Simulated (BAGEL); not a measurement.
# CH5ClSSi (SMILES C[SiH](S)Cl) at B3LYP/def2-SVP (density fitting with qzvpp-jkfit)

What is the energy change on altering one bond length of CH5ClSSi at B3LYP/def2-SVP (density fitting with qzvpp-jkfit)? 

The results are computed with BAGEL 1.2.2.

1 further run of the same task is left out (set aside as unsound or not needed). Runs told in other sessions of the task aren't counted.

### 1 The system as given

CH5ClSSi has 9 atoms, charge 0, and is taken as a singlet. As SMILES, `C[SiH](S)Cl`. The shape is that of a PBE0-D4/def2-TZVP optimisation. This is one conformer, not always the lowest.

Bond lengths: C1–Si2 1.855 Å, Si2–S3 2.127 Å, Si2–Cl4 2.062 Å, C1–H5 1.092 Å, C1–H6 1.092 Å, C1–H7 1.092 Å, Si2–H8 1.480 Å, S3–H9 1.344 Å. Some angles: C1–Si2–S3 112.6°, C1–Si2–Cl4 107.8°, S3–Si2–Cl4 111.5°, C1–Si2–H8 113.1°, S3–Si2–H8 104.3°, Cl4–Si2–H8 107.4°, Si2–C1–H5 110.1°, Si2–C1–H6 110.6°, Si2–C1–H7 110.2°, Si2–S3–H9 94.4°.

### 2 A single-point energy at B3LYP/def2-SVP (density fitting with qzvpp-jkfit)

File dft.json:

```json
{ "bagel": [

{
  "title": "molecule",
  "basis": "svp",
  "df_basis": "qzvpp-jkfit",
  "angstrom": true,
  "geometry": [
    { "atom": "C", "xyz": [   -0.274200,    1.016100,   -0.538000 ] },
    { "atom": "Si", "xyz": [    0.059000,   -0.772900,   -0.179600 ] },
    { "atom": "S", "xyz": [    1.538300,   -1.045300,    1.324800 ] },
    { "atom": "Cl", "xyz": [   -1.729000,   -1.652100,    0.352100 ] },
    { "atom": "H", "xyz": [    0.644700,    1.511900,   -0.858200 ] },
    { "atom": "H", "xyz": [   -0.651800,    1.523200,    0.352700 ] },
    { "atom": "H", "xyz": [   -1.023000,    1.110000,   -1.327900 ] },
    { "atom": "H", "xyz": [    0.585300,   -1.511200,   -1.349400 ] },
    { "atom": "H", "xyz": [    0.939300,   -0.226000,    2.206500 ] }
  ]
},
{
  "title": "ks",
  "xc_func": "b3lyp"
},
{
  "title": "print",
  "file": "orbitals.molden",
  "orbitals": true
}

]}
```

On the command line:

```bash
$ BAGEL_NUM_THREADS=1 BAGEL dft.json > dft.out
```

What it wrote:

```text
* using 1 threads per process

  ===============================================================
  ===============================================================

  *** Geometry ***

  { "atom" : "C", "xyz" : [     -0.518163,      1.920151,     -1.016673 ] },
  { "atom" : "Si", "xyz" : [      0.111494,     -1.460569,     -0.339395 ] },
  { "atom" : "S", "xyz" : [      2.906966,     -1.975331,      2.503509 ] },
  { "atom" : "Cl", "xyz" : [     -3.267336,     -3.122017,      0.665373 ] },
  { "atom" : "H", "xyz" : [      1.218306,      2.857077,     -1.621763 ] },
  { "atom" : "H", "xyz" : [     -1.231723,      2.878431,      0.666506 ] },
  { "atom" : "H", "xyz" : [     -1.933190,      2.097596,     -2.509367 ] },
  { "atom" : "H", "xyz" : [      1.106057,     -2.855754,     -2.549996 ] },
  { "atom" : "H", "xyz" : [      1.775020,     -0.427078,      4.169681 ] },

  Number of auxiliary basis functions:      549

  Since a DF basis is specified, we compute 2- and 3-index integrals:
    o Being stored without compression. Storage requirement is 0.038 GB

  Number of basis functions:       93
  Number of electrons      :       58

    * METHOD: MOLECULE                             0.26

  *** Kohn-Sham DFT ***

    * Removing 17087 points whose weight is below 1.00e-10
    * Grid points: 117067

  === Nuclear Repulsion ===
   273.6981612377

       - DIIS with orbital gradients will be used.

  === KS iteration (b3lyp / svp) ===
      0      -1154.72481241          0.08350006           0.44
      1      -1102.43260500          0.16188581           0.45
      2      -1103.48543961          0.11718455           0.44
      3      -1166.59448051          0.10306641           0.44
      4      -1188.10015905          0.02853714           0.45
      5      -1188.63999551          0.01073985           0.45
      6      -1188.72005294          0.00692302           0.45
      7      -1188.73753581          0.00349584           0.45
      8      -1188.74732928          0.00119918           0.45
      9      -1188.74867552          0.00036713           0.45
     10      -1188.74875689          0.00013989           0.44
     11      -1188.74877400          0.00003920           0.44
     12      -1188.74877529          0.00000836           0.45
     13      -1188.74877533          0.00000402           0.43
     14      -1188.74877534          0.00000163           0.44
     15      -1188.74877534          0.00000027           0.45
     16      -1188.74877534          0.00000014           0.45
     17      -1188.74877534          0.00000005           0.45
     18      -1188.74877534          0.00000001           0.45
     19      -1188.74877534          0.00000000           0.45
    * SCF iteration converged.

    * Permanent dipole moment:
           (   -0.044066,    -0.772700,     0.132339) a.u.

    * METHOD: KS                                   9.48

    * METHOD: PRINT                                0.02

  ===============================================================
```

It took 9.9 s on 1 thread of Arm Neoverse V2, shared host; peak memory 0.54 GiB.

### 3 The distorted shape

File dft.json:

```json
{ "bagel": [

{
  "title": "molecule",
  "basis": "svp",
  "df_basis": "qzvpp-jkfit",
  "angstrom": true,
  "geometry": [
    { "atom": "C", "xyz": [      -0.006019,       1.147970,      -0.617749 ] },
    { "atom": "Si", "xyz": [       0.327181,      -0.641030,      -0.259349 ] },
    { "atom": "S", "xyz": [       1.806481,      -0.913430,       1.245051 ] },
    { "atom": "Cl", "xyz": [      -1.729000,      -1.652100,       0.352100 ] },
    { "atom": "H", "xyz": [       0.912881,       1.643770,      -0.937949 ] },
    { "atom": "H", "xyz": [      -0.383619,       1.655070,       0.272951 ] },
    { "atom": "H", "xyz": [      -0.754819,       1.241870,      -1.407649 ] },
    { "atom": "H", "xyz": [       0.853481,      -1.379330,      -1.429149 ] },
    { "atom": "H", "xyz": [       1.207481,      -0.094130,       2.126751 ] }
  ]
},

{
  "title": "ks",
  "xc_func": "b3lyp"
},

{
  "title": "print",
  "file": "orbitals.molden",
  "orbitals": true
}

]}
```

On the command line:

```bash
$ BAGEL_NUM_THREADS=1 BAGEL dft.json > dft.out
```

What it wrote:

```text
* using 1 threads per process

  ===============================================================
  ===============================================================

  *** Geometry ***

  { "atom" : "C", "xyz" : [     -0.011374,      2.169349,     -1.167376 ] },
  { "atom" : "Si", "xyz" : [      0.618282,     -1.211371,     -0.490099 ] },
  { "atom" : "S", "xyz" : [      3.413754,     -1.726133,      2.352805 ] },
  { "atom" : "Cl", "xyz" : [     -3.267336,     -3.122017,      0.665373 ] },
  { "atom" : "H", "xyz" : [      1.725095,      3.106275,     -1.772467 ] },
  { "atom" : "H", "xyz" : [     -0.724935,      3.127629,      0.515803 ] },
  { "atom" : "H", "xyz" : [     -1.426401,      2.346794,     -2.660071 ] },
  { "atom" : "H", "xyz" : [      1.612845,     -2.606556,     -2.700700 ] },
  { "atom" : "H", "xyz" : [      2.281808,     -0.177880,      4.018977 ] },

  Number of auxiliary basis functions:      549

  Since a DF basis is specified, we compute 2- and 3-index integrals:
    o Being stored without compression. Storage requirement is 0.038 GB

  Number of basis functions:       93
  Number of electrons      :       58

    * METHOD: MOLECULE                             0.27

  *** Kohn-Sham DFT ***

    * Removing 16697 points whose weight is below 1.00e-10
    * Grid points: 117457

  === Nuclear Repulsion ===
   260.6652472278

       - DIIS with orbital gradients will be used.

  === KS iteration (b3lyp / svp) ===
      0      -1157.09216219          0.08667968           0.49
      1      -1104.98288358          0.15488027           0.49
      2      -1099.59425520          0.10338782           0.49
      3      -1162.76651436          0.10789287           0.49
      4      -1183.17535555          0.04370073           0.48
      5      -1183.85084804          0.06561284           0.46
      6      -1188.46150860          0.01418824           0.47
      7      -1188.64311672          0.01105096           0.47
      8      -1188.72115775          0.00312965           0.47
      9      -1188.73077646          0.00194712           0.46
     10      -1188.73319098          0.00029942           0.47
     11      -1188.73324123          0.00008337           0.46
     12      -1188.73324511          0.00001981           0.48
     13      -1188.73324551          0.00000828           0.48
     14      -1188.73324556          0.00000201           0.47
     15      -1188.73324556          0.00000023           0.46
     16      -1188.73324556          0.00000008           0.47
     17      -1188.73324556          0.00000002           0.47
     18      -1188.73324556          0.00000001           0.46
    * SCF iteration converged.

    * Permanent dipole moment:
           (   -0.577089,    -1.056317,     0.219549) a.u.

    * METHOD: KS                                   9.58

    * METHOD: PRINT                                0.02

  ===============================================================
```

Wall time 10 s (1 thread of Arm Neoverse V2, shared host); peak memory 0.54 GiB.

### 4 Results

Level: B3LYP/def2-SVP (density fitting with qzvpp-jkfit).

| quantity | value |
| --- | --- |
| first shape: total energy | -1188.74878 Eh |
| first shape: dipole moment | 2.00 D |
| first shape: HOMO energy | -7.25 eV |
| first shape: LUMO energy | 0.49 eV |
| first shape: HOMO–LUMO gap | 7.74 eV |
| distorted shape: total energy | -1188.73325 Eh |
| distorted shape: dipole moment | 3.11 D |
| distorted shape: HOMO energy | -7.47 eV |
| distorted shape: LUMO energy | -0.85 eV |
| distorted shape: HOMO–LUMO gap | 6.62 eV |
| energy change with the Si2–Cl4 bond stretched from 2.062 to 2.372 Å | 0.423 eV |

With the Si2–Cl4 bond stretched from 2.062 to 2.372 Å the energy rises by 0.42 eV (40.8 kJ/mol). The first shape isn't relaxed at this level, so the change isn't measured from a minimum.
